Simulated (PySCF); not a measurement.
# CH6BN3O: NMR shifts at several levels of theory, part 2 of 2

PySCF 2.14.0. Atoms count from 0. Earlier steps stand in the parts before.

## 8. Nuclear shieldings: PBE0/cc-pVTZ

Job settings and geometry (Å):

```
{"job": {"kind": "nmr", "xc": "PBE0", "basis": "cc-pVTZ", "pop": true}, "charge": 0, "multiplicity": 1}
N     -1.734206    -0.756939     0.272873
B     -0.544147     0.010013     0.159702
N     -0.434266     1.356994     0.542979
N      0.642957    -0.664218    -0.403897
C      1.873999    -0.123419    -0.599476
O      2.206750     1.011484    -0.332573
H     -2.584670    -0.383842     0.666964
H     -1.793245    -1.739955     0.054448
H      0.449827     1.835178     0.413484
H     -1.191367     1.899866     0.927882
H      0.565645    -1.629661    -0.698810
H      2.598746    -0.845890    -1.050214
```

With the program's defaults for keys left out, this is: GIAO PBE0/cc-pVTZ NMR shielding, non-relativistic, gas phase.

Standard output:

```text
coarse grid: 10168 points
cycle   1  E = -305.7906703777  dE =  9.026e-01  |g| = 9.284e-01  |ddm| = 6.949e+00
cycle   2  E = -305.2850030077  dE =  5.057e-01  |g| = 1.850e+00  |ddm| = 3.480e+00
cycle   3  E = -305.9454299781  dE = -6.604e-01  |g| = 2.938e-01  |ddm| = 2.542e+00
cycle   4  E = -305.9621365117  dE = -1.671e-02  |g| = 8.547e-02  |ddm| = 4.484e-01
cycle   5  E = -305.9634585416  dE = -1.322e-03  |g| = 1.973e-02  |ddm| = 1.139e-01
cycle   6  E = -305.9635325005  dE = -7.396e-05  |g| = 6.792e-03  |ddm| = 3.136e-02
cycle   7  E = -305.9635414940  dE = -8.993e-06  |g| = 1.685e-03  |ddm| = 8.913e-03
final grid: 98832 points
cycle   8  E = -305.9534086606  dE = -5.250e-05  |g| = 1.438e-02  |ddm| = 8.731e-02
cycle   9  E = -305.9533201249  dE =  8.854e-05  |g| = 2.616e-02  |ddm| = 4.437e-02
cycle  10  E = -305.9534442596  dE = -1.241e-04  |g| = 3.220e-03  |ddm| = 2.976e-02
cycle  11  E = -305.9534462055  dE = -1.946e-06  |g| = 2.542e-04  |ddm| = 3.904e-03
cycle  12  E = -305.9534462165  dE = -1.101e-08  |g| = 1.379e-04  |ddm| = 5.457e-04
cycle  13  E = -305.9534462206  dE = -4.095e-09  |g| = 2.897e-05  |ddm| = 2.244e-04
cycle  14  E = -305.9534462208  dE = -1.629e-10  |g| = 9.742e-06  |ddm| = 4.143e-05
converged SCF energy = -305.9534462208

GIAO shielding tensors (ppm)
atom      isotropic    diamagn.    paramagn.     s11        s22        s33       span
  0 N      222.031     305.719     -83.689    194.845    210.400    260.846     66.001
  1 B       83.922     199.438    -115.516     52.186     91.291    108.288     56.102
  2 N      211.654     307.617     -95.962    170.150    219.708    245.106     74.956
  3 N      121.700     309.547    -187.846     -2.877    167.990    199.989    202.866
  4 C       22.010     243.953    -221.942    -71.682     44.861     92.853    164.535
  5 O      -92.959     405.188    -498.146   -392.852   -204.953    318.929    711.780
  6 H       30.000      31.016      -1.015     23.728     27.492     38.781     15.053
  7 H       30.104      31.373      -1.268     24.005     27.546     38.762     14.758
  8 H       26.081      31.735      -5.654     16.988     25.144     36.111     19.123
  9 H       29.522      31.695      -2.173     23.793     27.028     37.747     13.954
 10 H       26.771      32.194      -5.423     23.504     28.209     28.599      5.094
 11 H       22.841      27.153      -4.313     18.667     23.470     26.386      7.719
```

Run time: 56 s. Hardware: 1 thread of Arm Neoverse N1, shared host; peak memory 0.91 GiB.

Key values: δ C4 165.3, N3 145.1, N0 49.9, B1 18.8, H11 8.45, H10 4.52 ppm (means over like atoms).

## 9. Nuclear shieldings: PBE0/aug-cc-pVDZ

Settings changed since step 8:

```diff
@@ -1,2 +1,2 @@
-{"job": {"kind": "nmr", "xc": "PBE0", "basis": "cc-pVTZ", "pop": true}, "charge": 0, "multiplicity": 1}
+{"job": {"kind": "nmr", "xc": "PBE0", "basis": "aug-cc-pVDZ", "pop": true}, "charge": 0, "multiplicity": 1}
 N     -1.734206    -0.756939     0.272873
```

Method: GIAO PBE0/aug-cc-pVDZ NMR shielding, non-relativistic, gas phase.

Standard output:

```text
coarse grid: 10168 points
cycle   1  E = -305.7141390933  dE =  9.267e-01  |g| = 8.863e-01  |ddm| = 7.056e+00
cycle   2  E = -305.2028137701  dE =  5.113e-01  |g| = 1.805e+00  |ddm| = 3.206e+00
cycle   3  E = -305.8639133095  dE = -6.611e-01  |g| = 2.759e-01  |ddm| = 2.277e+00
cycle   4  E = -305.8792091760  dE = -1.530e-02  |g| = 8.396e-02  |ddm| = 4.296e-01
cycle   5  E = -305.8806542885  dE = -1.445e-03  |g| = 1.565e-02  |ddm| = 1.171e-01
cycle   6  E = -305.8807028269  dE = -4.854e-05  |g| = 5.939e-03  |ddm| = 2.893e-02
cycle   7  E = -305.8807101087  dE = -7.282e-06  |g| = 1.380e-03  |ddm| = 8.637e-03
final grid: 98832 points
cycle   8  E = -305.8884225425  dE = -1.668e-05  |g| = 1.287e-02  |ddm| = 9.945e-02
cycle   9  E = -305.8883487317  dE =  7.381e-05  |g| = 2.321e-02  |ddm| = 4.143e-02
cycle  10  E = -305.8884548418  dE = -1.061e-04  |g| = 3.017e-03  |ddm| = 2.690e-02
cycle  11  E = -305.8884566976  dE = -1.856e-06  |g| = 1.727e-04  |ddm| = 3.627e-03
cycle  12  E = -305.8884567025  dE = -4.887e-09  |g| = 1.266e-04  |ddm| = 5.066e-04
cycle  13  E = -305.8884567064  dE = -3.861e-09  |g| = 1.995e-05  |ddm| = 2.150e-04
cycle  14  E = -305.8884567065  dE = -8.470e-11  |g| = 7.214e-06  |ddm| = 3.495e-05
converged SCF energy = -305.8884567065

GIAO shielding tensors (ppm)
atom      isotropic    diamagn.    paramagn.     s11        s22        s33       span
  0 N      229.843     269.040     -39.197    200.737    223.336    265.455     64.718
  1 B       89.522     198.834    -109.312     58.343     95.515    114.708     56.365
  2 N      218.565     268.088     -49.523    175.814    231.483    248.399     72.585
  3 N      133.774     271.298    -137.524     13.446    180.571    207.305    193.860
  4 C       33.334     247.328    -213.994    -56.375     52.482    103.894    160.269
  5 O      -62.982     389.641    -452.623   -352.199   -164.944    328.197    680.396
  6 H       30.003      33.181      -3.178     23.903     27.559     38.547     14.644
  7 H       30.169      32.560      -2.391     24.249     27.736     38.522     14.274
  8 H       26.229      30.438      -4.208     17.473     25.418     35.797     18.324
  9 H       29.470      34.554      -5.084     23.902     27.081     37.426     13.524
 10 H       26.794      35.675      -8.882     23.575     28.126     28.680      5.105
 11 H       22.732      29.112      -6.380     18.626     23.341     26.228      7.602
```

Run time: 35 s. Hardware: 1 thread of Arm Neoverse N1, shared host; peak memory 0.91 GiB.

Key values: δ C4 161.8, N3 136.1, N0 45.6, B1 20.7, H11 8.66, H10 4.60 ppm (means over like atoms).

## 10. Nuclear shieldings: PBE0/IGLO-III

Settings changed since step 9:

```diff
@@ -1,2 +1,2 @@
-{"job": {"kind": "nmr", "xc": "PBE0", "basis": "aug-cc-pVDZ", "pop": true}, "charge": 0, "multiplicity": 1}
+{"job": {"kind": "nmr", "xc": "PBE0", "basis": "IGLO-III", "pop": true}, "charge": 0, "multiplicity": 1}
 N     -1.734206    -0.756939     0.272873
```

Level: GIAO PBE0/IGLO-III NMR shielding, non-relativistic, gas phase.

Standard output:

```text
coarse grid: 10168 points
cycle   1  E = -305.8031699756  dE =  9.038e-01  |g| = 9.326e-01  |ddm| = 2.172e+00
cycle   2  E = -305.2624434919  dE =  5.407e-01  |g| = 1.895e+00  |ddm| = 2.608e+00
cycle   3  E = -305.9591635241  dE = -6.967e-01  |g| = 2.927e-01  |ddm| = 2.299e+00
cycle   4  E = -305.9753863900  dE = -1.622e-02  |g| = 9.565e-02  |ddm| = 1.706e-01
cycle   5  E = -305.9770883971  dE = -1.702e-03  |g| = 1.805e-02  |ddm| = 4.859e-02
cycle   6  E = -305.9771482454  dE = -5.985e-05  |g| = 6.990e-03  |ddm| = 1.019e-02
cycle   7  E = -305.9771577062  dE = -9.461e-06  |g| = 1.635e-03  |ddm| = 4.053e-03
final grid: 98832 points
cycle   8  E = -305.9716504064  dE = -7.280e-05  |g| = 1.334e-02  |ddm| = 4.770e-02
cycle   9  E = -305.9715776132  dE =  7.279e-05  |g| = 2.382e-02  |ddm| = 1.531e-02
cycle  10  E = -305.9716805931  dE = -1.030e-04  |g| = 3.181e-03  |ddm| = 1.113e-02
cycle  11  E = -305.9716824787  dE = -1.886e-06  |g| = 3.140e-04  |ddm| = 1.665e-03
cycle  12  E = -305.9716824952  dE = -1.648e-08  |g| = 1.527e-04  |ddm| = 2.582e-04
cycle  13  E = -305.9716825003  dE = -5.110e-09  |g| = 2.967e-05  |ddm| = 1.050e-04
cycle  14  E = -305.9716825005  dE = -1.723e-10  |g| = 9.178e-06  |ddm| = 1.914e-05
converged SCF energy = -305.9716825005

GIAO shielding tensors (ppm)
atom      isotropic    diamagn.    paramagn.     s11        s22        s33       span
  0 N      215.904     311.253     -95.349    184.021    207.479    256.211     72.190
  1 B       78.804     193.722    -114.918     46.518     86.602    103.293     56.775
  2 N      204.437     314.707    -110.269    157.629    217.268    238.414     80.785
  3 N      112.521     313.384    -200.863    -19.040    162.746    193.857    212.898
  4 C       14.243     247.452    -233.209    -81.904     36.333     88.301    170.205
  5 O     -103.258     400.392    -503.650   -414.806   -214.915    319.948    734.754
  6 H       30.058      31.460      -1.401     23.837     27.659     38.679     14.843
  7 H       30.194      31.795      -1.601     24.166     27.732     38.685     14.519
  8 H       26.202      32.208      -6.006     17.354     25.214     36.036     18.681
  9 H       29.561      32.441      -2.879     23.864     27.230     37.590     13.727
 10 H       26.819      33.090      -6.272     23.473     28.225     28.758      5.286
 11 H       22.820      26.125      -3.305     18.675     23.475     26.311      7.636
```

Run time: 56 s. Hardware: 1 thread of Arm Neoverse N1, shared host; peak memory 0.93 GiB.

This run: δ C4 169.5, N3 148.0, N0 50.4, B1 21.1, H11 8.55, H10 4.56 ppm (means over like atoms).

## 11. NMR shieldings: PBE0/pcSseg-0

Settings changed since step 10:

```diff
@@ -1,2 +1,2 @@
-{"job": {"kind": "nmr", "xc": "PBE0", "basis": "IGLO-III", "pop": true}, "charge": 0, "multiplicity": 1}
+{"job": {"kind": "nmr", "xc": "PBE0", "basis": "pcSseg-0", "pop": true}, "charge": 0, "multiplicity": 1}
 N     -1.734206    -0.756939     0.272873
```

Method: GIAO PBE0/pcSseg-0 NMR shielding, non-relativistic, gas phase.

Standard output:

```text
coarse grid: 10168 points
cycle   1  E = -305.0176559284  dE =  8.737e-01  |g| = 8.349e-01  |ddm| = 3.383e+00
cycle   2  E = -304.5330946166  dE =  4.846e-01  |g| = 1.768e+00  |ddm| = 2.952e+00
cycle   3  E = -305.1537442064  dE = -6.206e-01  |g| = 2.408e-01  |ddm| = 2.306e+00
cycle   4  E = -305.1653732862  dE = -1.163e-02  |g| = 7.077e-02  |ddm| = 2.728e-01
cycle   5  E = -305.1663117683  dE = -9.385e-04  |g| = 1.650e-02  |ddm| = 6.025e-02
cycle   6  E = -305.1663674115  dE = -5.564e-05  |g| = 5.059e-03  |ddm| = 1.471e-02
cycle   7  E = -305.1663727365  dE = -5.325e-06  |g| = 1.378e-03  |ddm| = 5.236e-03
final grid: 98832 points
cycle   8  E = -305.1330176266  dE = -1.238e-05  |g| = 8.687e-03  |ddm| = 2.003e-02
cycle   9  E = -305.1329819529  dE =  3.567e-05  |g| = 1.616e-02  |ddm| = 2.107e-02
cycle  10  E = -305.1330317956  dE = -4.984e-05  |g| = 2.037e-03  |ddm| = 1.577e-02
cycle  11  E = -305.1330325887  dE = -7.930e-07  |g| = 1.313e-04  |ddm| = 1.779e-03
cycle  12  E = -305.1330325923  dE = -3.630e-09  |g| = 7.173e-05  |ddm| = 2.017e-04
cycle  13  E = -305.1330325935  dE = -1.225e-09  |g| = 1.295e-05  |ddm| = 8.636e-05
cycle  14  E = -305.1330325935  dE = -3.570e-11  |g| = 4.893e-06  |ddm| = 1.369e-05
converged SCF energy = -305.1330325935

GIAO shielding tensors (ppm)
atom      isotropic    diamagn.    paramagn.     s11        s22        s33       span
  0 N      221.880     324.575    -102.696    192.539    211.457    261.643     69.104
  1 B       89.062     187.113     -98.051     55.264     94.336    117.585     62.321
  2 N      215.257     326.802    -111.545    168.995    224.775    252.000     83.005
  3 N      120.688     334.351    -213.663    -11.749    175.654    198.159    209.908
  4 C       18.884     244.778    -225.894    -84.837     42.039     99.450    184.287
  5 O     -141.160     402.706    -543.866   -493.938   -271.919    342.377    836.315
  6 H       31.761      31.193       0.569     25.314     28.729     41.241     15.927
  7 H       31.871      32.085      -0.214     25.827     28.847     40.940     15.113
  8 H       28.167      32.010      -3.843     18.183     27.691     38.626     20.443
  9 H       31.446      31.599      -0.154     25.546     28.263     40.529     14.984
 10 H       29.105      34.791      -5.686     26.432     29.442     31.440      5.007
 11 H       23.881      25.984      -2.103     20.255     22.616     28.770      8.515
```

Wall time 9.5 s (1 thread of Arm Neoverse N1, shared host); peak memory 0.43 GiB.

Key values: δ C4 174.6, N3 145.3, N0 47.4, B1 15.8, H11 8.95, H10 3.73 ppm (means over like atoms).

## 12. Side by side: NMR shifts

Shifts (ppm) of some atoms, chosen among heavy atoms and hydrogens apart, means over like atoms, with basis size and wall time:

```
               run     C4   H11   H10     N3    N0    B1     O5  functions   time
       PBE0/6-31G*  152.5  8.22  3.83  123.6  39.2  16.8  380.4         96   14 s
PBE0/6-311+G(2d,p)  165.1  8.58  4.35  144.5  49.5  19.9  417.7        198   35 s
     PBE0/def2-SVP  156.2  7.81  4.00  135.6  44.7  19.8  414.3        114   16 s
    PBE0/def2-TZVP  166.2  8.52  4.35  146.0  49.4  19.7  427.4        222   43 s
      PBE0/cc-pVDZ  156.3  8.08  3.85  138.3  46.1  19.7  415.3        114   17 s
      PBE0/cc-pVTZ  165.3  8.45  4.52  145.1  49.9  18.8  427.8        264   56 s
  PBE0/aug-cc-pVDZ  161.8  8.66  4.60  136.1  45.6  20.7  398.9        192   35 s
     PBE0/IGLO-III  169.5  8.55  4.56  148.0  50.4  21.1  430.4        270   56 s
     PBE0/pcSseg-0  174.6  8.95  3.73  145.3  47.4  15.8  479.0         66  9.5 s
```

## 13. Outcome

The summary covers parts 1 to 2.

| quantity | value |
| --- | --- |
| rotational constants (main isotopes) | 7.47, 2.52, 1.88 GHz |
| ¹³C shifts against TMS (PBE0/6-31G*) | 152.5 ppm |
| ¹H shifts against TMS (PBE0/6-31G*, means over atoms taken as alike) | 8.22, 3.83, 1.81 ppm |
| ¹⁵N shifts against NH3 (PBE0/6-31G*, means over atoms taken as alike) | 123.6, 39.2 ppm |
| ¹¹B shifts against BF3·OEt2 (PBE0/6-31G*) | 16.8 ppm |
| ¹⁷O shifts against H2O (PBE0/6-31G*) | 380.4 ppm |
| range of the shift of O5 | 380.4 to 479.0 ppm |

What this shows: Single values in the summary come from the first run of each kind that ended normally (PBE0/6-31G*), which need not be the best level. Over 10 steps the energy fell by 0.144 eV; of the close pairs, N3–C4 changed most, 1.309 to 1.359 Å. At PBE0/6-31G*: The largest span, 668 ppm, is at O5, where the paramagnetic term is -454 ppm. Across the 9 runs the shift of O5 moves most, between 380.4 (PBE0/6-31G*) and 479.0 ppm (PBE0/pcSseg-0).
